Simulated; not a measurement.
**Ga started in the widest void in zincblende GaN, 65 atoms, charge +1**

How does the host give way around this defect, what does it cost to form, and which levels does it put into the gap? The levels of theory are PBEsol and HSE06.

Program: an electronic-structure code, PAW, plane waves. These are calculated values, not measurements.

## 1. The system as built

65 atoms (33 Ga, 32 N); a = 8.996 Å, b = 8.996 Å, c = 8.996 Å, α = 90.00°, β = 90.00°, γ = 90.00°. All atoms were shaken off their sites by about 0.02 Å along each axis; atoms next to an added one may be pushed further to make room. Defect site 1: (0.375, 0.375, 0.375).

The runs, in order: (2) PBEsol relaxation at the single k point (¼, ¼, ¼), on 1 × NVIDIA GB300 Max-Q with 8 threads of Arm Neoverse-V2; (3) HSE06 single point at the single k point (¼, ¼, ¼), on 1 × NVIDIA GB300 Max-Q with 8 threads of Arm Neoverse-V2.

## 2. PBEsol relaxation in the fixed cell

Input file in.yaml:

```yaml
crystal:
  lattice:
    - [8.996242, 0.000000, 0.000000]
    - [0.000000, 8.996242, 0.000000]
    - [0.000000, 0.000000, 8.996242]
  atoms:
    - { symbol: Ga, position: [0.996101, 0.998096, 0.000150] }
    - { symbol: Ga, position: [0.999849, 0.003033, 0.500401] }
    - { symbol: Ga, position: [0.002975, 0.497969, 0.001239] }
    - { symbol: Ga, position: [0.000337, 0.500498, 0.501460] }
    - { symbol: Ga, position: [0.499633, 0.003339, 0.003882] }
    - { symbol: Ga, position: [0.497989, 0.000660, 0.497648] }
    - { symbol: Ga, position: [0.499502, 0.502559, 0.997408] }
    - { symbol: Ga, position: [0.501496, 0.499931, 0.498769] }
    - { symbol: Ga, position: [0.251044, 0.247363, 0.001196] }
    - { symbol: Ga, position: [0.247036, 0.250541, 0.503327] }
    - { symbol: Ga, position: [0.248769, 0.748958, 0.000038] }
    - { symbol: Ga, position: [0.246822, 0.752705, 0.497457] }
    - { symbol: Ga, position: [0.752906, 0.251905, 0.999172] }
    - { symbol: Ga, position: [0.748469, 0.247538, 0.498739] }
    - { symbol: Ga, position: [0.750744, 0.753255, 0.999077] }
    - { symbol: Ga, position: [0.753676, 0.749947, 0.501885] }
    - { symbol: Ga, position: [0.247394, 0.003785, 0.244766] }
    - { symbol: Ga, position: [0.252542, 0.997281, 0.750792] }
    - { symbol: Ga, position: [0.252317, 0.502357, 0.247164] }
    - { symbol: Ga, position: [0.250614, 0.498149, 0.749910] }
    - { symbol: Ga, position: [0.751555, 0.996903, 0.252092] }
    - { symbol: Ga, position: [0.745921, 0.001110, 0.752157] }
    - { symbol: Ga, position: [0.747611, 0.498233, 0.250111] }
    - { symbol: Ga, position: [0.750629, 0.500721, 0.750095] }
    - { symbol: Ga, position: [0.997542, 0.247791, 0.249127] }
    - { symbol: Ga, position: [0.999699, 0.251747, 0.748647] }
    - { symbol: Ga, position: [0.999763, 0.753998, 0.248829] }
    - { symbol: Ga, position: [0.998075, 0.748768, 0.748747] }
    - { symbol: Ga, position: [0.496362, 0.251489, 0.253133] }
    - { symbol: Ga, position: [0.500684, 0.249844, 0.745771] }
    - { symbol: Ga, position: [0.503087, 0.745656, 0.250237] }
    - { symbol: Ga, position: [0.498204, 0.752076, 0.751302] }
    - { symbol: Ga, position: [0.375827, 0.375554, 0.370925] }
    - { symbol: N, position: [0.123450, 0.123895, 0.127216] }
    - { symbol: N, position: [0.121897, 0.122742, 0.627426] }
    - { symbol: N, position: [0.124629, 0.624361, 0.122563] }
    - { symbol: N, position: [0.127046, 0.626383, 0.625482] }
    - { symbol: N, position: [0.620417, 0.123929, 0.123086] }
    - { symbol: N, position: [0.624937, 0.123858, 0.627702] }
    - { symbol: N, position: [0.624658, 0.626035, 0.123212] }
    - { symbol: N, position: [0.624304, 0.625673, 0.622156] }
    - { symbol: N, position: [0.374062, 0.373834, 0.126290] }
    - { symbol: N, position: [0.378694, 0.373866, 0.626217] }
    - { symbol: N, position: [0.374765, 0.875535, 0.126336] }
    - { symbol: N, position: [0.374951, 0.876862, 0.625147] }
    - { symbol: N, position: [0.871777, 0.371590, 0.124103] }
    - { symbol: N, position: [0.873185, 0.377434, 0.626718] }
    - { symbol: N, position: [0.873291, 0.877495, 0.125843] }
    - { symbol: N, position: [0.875595, 0.877386, 0.624939] }
    - { symbol: N, position: [0.377498, 0.127569, 0.372346] }
    - { symbol: N, position: [0.375387, 0.126309, 0.877209] }
    - { symbol: N, position: [0.373493, 0.627470, 0.378117] }
    - { symbol: N, position: [0.372982, 0.621549, 0.872967] }
    - { symbol: N, position: [0.875494, 0.125256, 0.373921] }
    - { symbol: N, position: [0.877156, 0.123871, 0.872913] }
    - { symbol: N, position: [0.871368, 0.627733, 0.371617] }
    - { symbol: N, position: [0.880165, 0.624388, 0.876160] }
    - { symbol: N, position: [0.122891, 0.371018, 0.377617] }
    - { symbol: N, position: [0.127043, 0.372836, 0.873873] }
    - { symbol: N, position: [0.125506, 0.878216, 0.374145] }
    - { symbol: N, position: [0.127100, 0.876758, 0.874998] }
    - { symbol: N, position: [0.623004, 0.374119, 0.378514] }
    - { symbol: N, position: [0.627773, 0.377495, 0.871788] }
    - { symbol: N, position: [0.622145, 0.873341, 0.374051] }
    - { symbol: N, position: [0.625520, 0.876145, 0.873474] }
  symmetry: { detect: false }
kpoints:
  mp_grid: { grid: [1, 1, 1], shift: [0.25, 0.25, 0.25] }
hamiltonian:
  xc: pbesol
total_charge: 1
scf:
  occupations: { method: fermi_dirac, width: 0.01 }
relax:
  f_tol: 0.03
  max_steps: 80
  escape_saddle: false
  adjacent_minimum: "off"
output:
  forces: true
  eigenvalues: true
  populations: true
  charged_corrections: { epsilon: 9.7 }
```

The run is started by

```console
dft run in.yaml --threads 8 --pin off --max-ram 118750MiB --runs-dir r --events-out ev --progress --plain --backend cuda --devices 0,
```

The runs that follow: HSE06 single point.

Q: Predict the outcome of this session. Wanted: for each run, formation energy; host gap; top filled to lowest empty.

**Answer**, as computed:

| level | time | formation energy (eV) | host gap (eV) | top filled to lowest empty (eV) |
| --- | --- | --- | --- | --- |
| PBEsol, relaxation | 20 s (GPU) | 6.02 | 1.68 | 0.83 |
| HSE06 | 24 s (GPU) | 5.93 | 3.04 | 1.67 |

| quantity | value |
| --- | --- |
| relaxation | 18 recorded steps, 7.16 eV gained |
| largest shift | 1.75 Å (Ga33) |

**Reading.** The relaxation lowers the energy by 7.16 eV; the largest shift is 1.75 Å (Ga33). A shift this large means that the defect left the place where it started, so the values belong to the end structure, not to the one named. The formation energy at E_F = VBM goes from 6.02 eV (PBEsol) to 5.93 eV (HSE06), as the host gap goes from 1.68 to 3.04 eV. The reservoirs are the elements' reference phases; where the defect changes the composition, the value depends on that choice. HSE06 puts 1 localised level over 0.1 eV inside the gap, at 2.67 (filled) eV, the tightest of them shared by about 7 atoms. The one k point lies off Γ, so the host's band edges aren't sampled; a defect level near or above the conduction edge can stay filled here though it would empty into the band on a fuller mesh. The host's edges were read at Γ, so band-like levels at this k point need not coincide with them. One k point and a cell of this size can leave errors of several tenths of an eV. The dielectric constant of 9.7 in the correction is an assumed value.
